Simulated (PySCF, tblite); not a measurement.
# C6H10BClSi: geometry, infrared bands and NMR shifts

Wanted: the infrared bands and NMR shifts of C6H10BClSi (`Cl[Si@@H]1[C@@H]2BC=C[C@H]1CC2`), by calculation.

The runs use tblite 0.8.0 and PySCF 2.14.0, with density-fitted response routines of our own; the level of theory stands in each step. All values are computed, except where a source is named. Atoms count from 0, in the outputs and in this text.

## (1) The molecule as given

19 atoms, charge 0, multiplicity 1; geometry from: force field or distance geometry start.

Bonds of the start (Å): Cl0–Si1 2.11, Si1–C2 1.86, C2–B3 1.59, B3–C4 1.57, C4–C5 1.36, C5–C6 1.52, C6–C7 1.53, C7–C8 1.56, C6–Si1 1.86, C8–C2 1.54, Si1–H9 1.46, C2–H10 1.11, B3–H11 1.19, C4–H12 1.08, C5–H13 1.09, C6–H14 1.11, C7–H15 1.11, C7–H16 1.11, C8–H17 1.11, C8–H18 1.12.

## (2) Geometry optimisation with GFN2-xTB

Job settings and geometry (Å):

```
{"job": {"kind": "relax", "xc": "GFN2-xTB", "basis": "xTB"}, "charge": 0, "multiplicity": 1}
Cl    -0.318300     2.084200     2.447800
Si    -1.053300     1.061100     0.759100
C     -0.768100    -0.779900     0.836000
B      0.740000    -1.006400     1.299300
C      1.860600    -0.109200     0.662000
C      1.531200     0.872200    -0.219300
C      0.107900     1.117400    -0.691700
C     -0.362400    -0.060800    -1.549600
C     -0.917800    -1.193300    -0.639300
H     -2.433200     1.404800     0.407900
H     -1.504700    -1.301900     1.489000
H      0.996000    -1.778900     2.173800
H      2.889200    -0.238500     0.970000
H      2.326900     1.515400    -0.601600
H      0.028900     2.085500    -1.235000
H     -1.179100     0.286100    -2.221800
H      0.458300    -0.447700    -2.188700
H     -0.409300    -2.160700    -0.846600
H     -2.002400    -1.340100    -0.858800
```

The run is started by

```bash
> OMP_NUM_THREADS=1 python probes_run.py task.json out
```

One launch serves the whole session: the jobs run in the order shown.

What it wrote:

```text
step      E/eV     max force
  0    -692.69147    1.874
  1    -692.83205    0.720
  2    -692.87796    0.482
  3    -692.90125    0.441
  4    -692.92136    0.461
  5    -692.93717    0.249
  6    -692.94525    0.200
  7    -692.95275    0.204
  8    -692.95844    0.202
  9    -692.96195    0.140
 10    -692.96340    0.080
 11    -692.96428    0.074
 12    -692.96536    0.100
 13    -692.96678    0.111
 14    -692.96804    0.094
 15    -692.96877    0.053
 16    -692.96911    0.039
 17    -692.96935    0.046
 18    -692.96959    0.038
 19    -692.96978    0.029
 20    -692.96992    0.025
 21    -692.97003    0.024
 22    -692.97013    0.025
 23    -692.97024    0.024
 24    -692.97035    0.027
 25    -692.97047    0.025
 26    -692.97058    0.023
 27    -692.97067    0.020
 28    -692.97076    0.027
 29    -692.97084    0.029
 30    -692.97091    0.023
 31    -692.97097    0.020
 32    -692.97102    0.013
 33    -692.97104    0.012
 34    -692.97107    0.012
 35    -692.97109    0.013
 36    -692.97111    0.011
 37    -692.97113    0.010
```

Step by step: (not every step is listed)

```csv
step,energy from step 0 (eV),largest force (eV/Å)
0,0.0000,1.8744
1,-0.1406,0.7200
2,-0.1865,0.4823
3,-0.2098,0.4413
4,-0.2299,0.4613
5,-0.2457,0.2486
6,-0.2538,0.1995
7,-0.2613,0.2037
8,-0.2670,0.2020
10,-0.2719,0.0803
12,-0.2739,0.1000
14,-0.2766,0.0936
16,-0.2776,0.0386
18,-0.2781,0.0384
20,-0.2785,0.0254
22,-0.2787,0.0247
24,-0.2789,0.0269
26,-0.2791,0.0234
28,-0.2793,0.0266
30,-0.2794,0.0229
32,-0.2795,0.0133
33,-0.2796,0.0121
34,-0.2796,0.0118
35,-0.2796,0.0131
36,-0.2796,0.0108
37,-0.2797,0.0099
```

Close pairs (by a distance rule), those that changed most:

| bond | before (Å) | after (Å) | change (Å) |
| --- | --- | --- | --- |
| Cl0–Si1 | 2.107 | 2.017 | -0.089 |
| Si1–C6 | 1.859 | 1.918 | +0.059 |
| Si1–C2 | 1.865 | 1.908 | +0.043 |
| B3–C4 | 1.571 | 1.537 | -0.034 |
| C5–C6 | 1.520 | 1.491 | -0.029 |
| C8–H18 | 1.116 | 1.092 | -0.024 |
| C2–H10 | 1.114 | 1.091 | -0.024 |
| C6–H14 | 1.113 | 1.090 | -0.023 |

The next job starts from the end point, and lists it.

## (3) Vibrational analysis with GFN2-xTB

Job settings and geometry (Å):

```
{"job": {"kind": "ir", "xc": "GFN2-xTB", "basis": "xTB"}, "charge": 0, "multiplicity": 1}
Cl    -0.459604     2.149407     2.398644
Si    -1.068807     1.070376     0.806533
C     -0.746902    -0.809646     0.855190
B      0.749437    -1.014688     1.316263
C      1.820889    -0.156142     0.625929
C      1.515151     0.855473    -0.204000
C      0.131357     1.125390    -0.688150
C     -0.363316    -0.060676    -1.539139
C     -0.914518    -1.177641    -0.637281
H     -2.439422     1.473312     0.477664
H     -1.462887    -1.383757     1.444584
H      1.028530    -1.743864     2.191434
H      2.869976    -0.285064     0.869544
H      2.290919     1.515168    -0.578278
H      0.118532     2.037955    -1.284791
H     -1.147199     0.294530    -2.210077
H      0.454849    -0.431167    -2.159532
H     -0.411216    -2.123532    -0.843655
H     -1.975572    -1.326184    -0.848343
```

What it wrote:

```text
mode    cm-1     km/mol
  1      80.5      0.31
  2      88.5      0.78
  3     111.9      2.96
  4     171.5      0.83
  5     241.9      2.20
  6     259.0      7.36
  7     352.5      2.98
  8     393.2     13.49
  9     403.4      4.49
 10     526.3     65.85
 11     551.6     38.92
 12     594.2     21.41
 13     640.1    161.14
 14     667.9     34.61
 15     703.6    154.57
 16     753.5     31.62
 17     785.5     45.12
 18     812.6     92.77
 19     828.9     13.73
 20     871.5     10.28
 21     906.0      5.64
 22     913.9      1.52
 23     957.1      0.46
 24     983.0      9.97
 25    1029.7      4.56
 26    1064.7     17.59
 27    1096.8     53.54
 28    1124.2     29.26
 29    1140.9     11.99
 30    1177.8     37.38
 31    1211.3     39.38
 32    1226.7     16.78
 33    1230.9     17.54
 34    1240.1     10.23
 35    1284.3     12.85
 36    1322.9      1.56
 37    1328.3      0.95
 38    1368.2     14.94
 39    1490.2      0.48
 40    1516.7      0.96
 41    1606.4     80.31
 42    2229.0    269.67
 43    2618.8    162.75
 44    2948.9      4.77
 45    2967.6     10.62
 46    2972.0     16.28
 47    2975.3     81.86
 48    2982.7     67.11
 49    2990.4     54.07
 50    3012.1     48.76
 51    3035.3     94.14
```

Which atoms move in the most intense modes:

| cm⁻¹ | km/mol | atoms |
| --- | --- | --- |
| 640 | 161.1 | H9 83 % |
| 704 | 154.6 | B3 17 %, C5 14 %, H11 13 %, Si1 11 % |
| 813 | 92.8 | H13 20 %, H12 17 %, C5 14 %, H11 14 % |
| 1606 | 80.3 | C5 50 %, C4 44 % |
| 2229 | 269.7 | H9 97 % |
| 2619 | 162.8 | H11 92 % |
| 2975 | 81.9 | H16 32 %, H10 29 %, H14 16 % |
| 3035 | 94.1 | H12 77 %, H13 15 % |

## (4) Shielding tensors: PBE0/pcSseg-1

Same as in step 3 but for these lines:

```diff
@@ -1,2 +1,2 @@
-{"job": {"kind": "ir", "xc": "GFN2-xTB", "basis": "xTB"}, "charge": 0, "multiplicity": 1}
+{"job": {"kind": "nmr", "xc": "PBE0", "basis": "pcSseg-1"}, "charge": 0, "multiplicity": 1}
 Cl    -0.459604     2.149407     2.398644
```

Level: GIAO PBE0/pcSseg-1 NMR shielding, non-relativistic, gas phase.

What it wrote:

```text
coarse grid: 17056 points
cycle   1  E = -1008.4583398345  dE =  1.256e+00  |g| = 5.078e-01  |ddm| = 4.083e+00
cycle   2  E = -1008.4166500278  dE =  4.169e-02  |g| = 6.504e-01  |ddm| = 1.205e+00
cycle   3  E = -1008.5289911093  dE = -1.123e-01  |g| = 8.714e-02  |ddm| = 7.715e-01
cycle   4  E = -1008.5304649084  dE = -1.474e-03  |g| = 4.634e-02  |ddm| = 1.275e-01
cycle   5  E = -1008.5309935059  dE = -5.286e-04  |g| = 1.271e-02  |ddm| = 5.342e-02
cycle   6  E = -1008.5310318160  dE = -3.831e-05  |g| = 3.536e-03  |ddm| = 1.700e-02
cycle   7  E = -1008.5310347238  dE = -2.908e-06  |g| = 8.868e-04  |ddm| = 5.032e-03
final grid: 155848 points
cycle   8  E = -1008.5821193031  dE = -4.770e-05  |g| = 8.460e-03  |ddm| = 3.992e-02
cycle   9  E = -1008.5821071021  dE =  1.220e-05  |g| = 1.080e-02  |ddm| = 1.920e-02
cycle  10  E = -1008.5821373835  dE = -3.028e-05  |g| = 1.025e-03  |ddm| = 1.180e-02
cycle  11  E = -1008.5821375685  dE = -1.849e-07  |g| = 4.257e-04  |ddm| = 1.466e-03
cycle  12  E = -1008.5821376153  dE = -4.685e-08  |g| = 9.487e-05  |ddm| = 4.889e-04
cycle  13  E = -1008.5821376173  dE = -1.946e-09  |g| = 4.101e-05  |ddm| = 1.295e-04
cycle  14  E = -1008.5821376177  dE = -4.343e-10  |g| = 6.602e-06  |ddm| = 5.126e-05
converged SCF energy = -1008.5821376177

GIAO shielding tensors (ppm)
atom      isotropic    diamagn.    paramagn.     s11        s22        s33       span
  0 Cl     991.703    1147.863    -156.161    943.555    967.527   1064.026    120.472
  1 Si     304.230     877.450    -573.220    236.882    322.811    352.997    116.115
  2 C      149.443     253.712    -104.269    122.894    144.329    181.107     58.213
  3 B       31.291     190.579    -159.287    -31.740      2.274    123.340    155.080
  4 C       44.230     254.579    -210.349    -77.593     32.371    177.912    255.505
  5 C        5.776     252.815    -247.039   -124.665     -5.375    147.369    272.034
  6 C      147.284     253.949    -106.664    128.689    147.553    165.611     36.922
  7 C      156.010     247.386     -91.376    132.857    159.180    175.993     43.136
  8 C      167.197     247.500     -80.302    140.017    176.959    184.616     44.599
  9 H       25.986      28.565      -2.579     21.894     24.141     31.922     10.028
 10 H       29.400      30.984      -1.585     25.016     27.885     35.298     10.282
 11 H       24.513      29.899      -5.386     20.292     25.937     27.310      7.018
 12 H       24.711      30.001      -5.290     22.878     24.294     26.962      4.084
 13 H       23.457      30.778      -7.321     20.767     22.586     27.019      6.252
 14 H       29.373      32.083      -2.710     25.410     27.622     35.086      9.676
 15 H       29.431      30.619      -1.188     23.953     27.834     36.507     12.554
 16 H       29.977      30.471      -0.494     24.654     28.125     37.153     12.499
 17 H       30.145      30.032       0.113     24.325     27.798     38.312     13.987
 18 H       29.511      30.315      -0.803     23.812     27.979     36.744     12.932
```

Wall time 85 s (1 thread of Arm Neoverse N1, shared host); peak memory 0.98 GiB.

Shifts follow as δ = σ(reference) − σ, with reference shieldings (ppm) from runs at the same level and on the same kind of geometry: 1H TMS 31.72, 13C TMS 186.9, 29Si TMS 349.2, 11B BF3·OEt2 100.1, 35Cl HCl 950. The references are single molecules in the gas phase.

```
atoms                                                    environment  σ (ppm)  δ (ppm)  δ scaled to CDCl3
   C5                                                      alkene CH      5.8    181.1              174.9
   C4                                                      alkene CH     44.2    142.7              137.4
   C6                                    allylic sp3 CH bonded to Si    147.3     39.6               36.8
   C2                                      sp3 CH bonded to B and Si    149.4     37.5               34.7
   C7                                              sp3 CH2 in a ring    156.0     30.9               28.3
   C8                                              sp3 CH2 in a ring    167.2     19.7               17.3
  H13                                       hydrogen on an alkene CH    23.46     8.26               7.89
  H11        hydrogen on a boron bonded to 2 C, in a 6-membered ring    24.51     7.20                  –
  H12                                       hydrogen on an alkene CH    24.71     7.01               6.71
   H9  hydrogen on a silicon bonded to 2 C, Cl, in a 5-membered ring    25.99     5.73                  –
  H14                     hydrogen on an allylic sp3 CH bonded to Si    29.37     2.34               2.32
  H10                       hydrogen on an sp3 CH bonded to B and Si    29.40     2.32               2.29
  H15                               hydrogen on an sp3 CH2 in a ring    29.43     2.29               2.26
  H18                               hydrogen on an sp3 CH2 in a ring    29.51     2.21               2.18
  H16                               hydrogen on an sp3 CH2 in a ring    29.98     1.74               1.75
  H17                               hydrogen on an sp3 CH2 in a ring    30.14     1.57               1.59
  Cl0                                          chlorine bonded to Si      992      -42                  –
  Si1             silicon bonded to 2 C, Cl, H, in a 5-membered ring    304.2     44.9                  –
   B3                   boron bonded to 2 C, H, in a 6-membered ring     31.3     68.8                  –
```

The scaled column applies a straight-line fit of computed shieldings to shifts measured in CDCl3, with any fitted terms for Cl, Br or S neighbours (root-mean-square error 0.16 ppm for H, 1.9 ppm for C).

Charges from the same density, by scheme (e):

```csv
atoms,Mulliken,IAO,Hirshfeld,ESP fit
Cl0,-0.30,-0.29,-0.11,-0.16
Si1,0.84,0.92,0.37,0.23
C2,-0.69,-0.51,-0.18,-0.02
B3,0.40,0.11,0.12,0.19
C4,-0.31,-0.31,-0.14,-0.18
C5,-0.03,-0.06,0.00,-0.27
C6,-0.54,-0.40,-0.11,0.07
C7,-0.15,-0.26,-0.06,-0.15
C8,-0.19,-0.25,-0.06,-0.21
```

Mayer bond orders: Cl0–Si1 1.03, Si1–C2 0.88, C2–B3 0.94, B3–C4 1.05, C4–C5 1.78, C5–C6 1.03, C6–C7 1.00, C7–C8 1.01, C6–Si1 0.83, C8–C2 1.00.

Ring of atoms Si1, C2, B3, C4, C5, C6: NICS(0) -0.6, NICS(1) -3.6, NICS(1)zz -4.1 ppm (means of both faces).

The two faces differ (NICS(1)zz -7.5 and -0.6 ppm).

Ring of atoms Si1, C2, C6, C7, C8: NICS(0) -3.9, NICS(1) -1.4, NICS(1)zz -3.1 ppm (means of both faces; NICS(1) differs between them: -2.6 and -0.3).

## (5) What came out

| quantity | value |
| --- | --- |
| strongest single infrared mode (GFN2-xTB) | 2229 cm⁻¹, 270 km/mol |
| zero-point energy (GFN2-xTB) | 91.2 kcal/mol |
| 13C shifts against TMS (PBE0/pcSseg-1) | 181.1, 142.7, 39.6, 37.5, 30.9, 19.7 ppm |
| 1H shifts against TMS (PBE0/pcSseg-1) | 8.26, 7.20, 7.01, 5.73, 2.34, 2.32, 2.29, 2.21, 1.74, 1.57 ppm |
| 35Cl shifts against HCl (PBE0/pcSseg-1) | -42 ppm |
| 29Si shifts against TMS (PBE0/pcSseg-1) | 44.9 ppm |
| 11B shifts against BF3·OEt2 (PBE0/pcSseg-1) | 68.8 ppm |

**Reading.** Relaxing lowered the energy by 0.280 eV in 37 steps; the close pair that moved most is Cl0–Si1, from 2.107 to 2.017 Å. All 51 modes are real, so the xTB geometry is a minimum. The strongest single mode, at 2229 cm⁻¹, moves mainly H9. Unscaled tight-binding wavenumbers are off by several per cent, some by more. Its intensities can rank the bands wrongly. At PBE0/pcSseg-1: The widest tensor belongs to C5: span 272 ppm, with a paramagnetic part of -247 ppm.
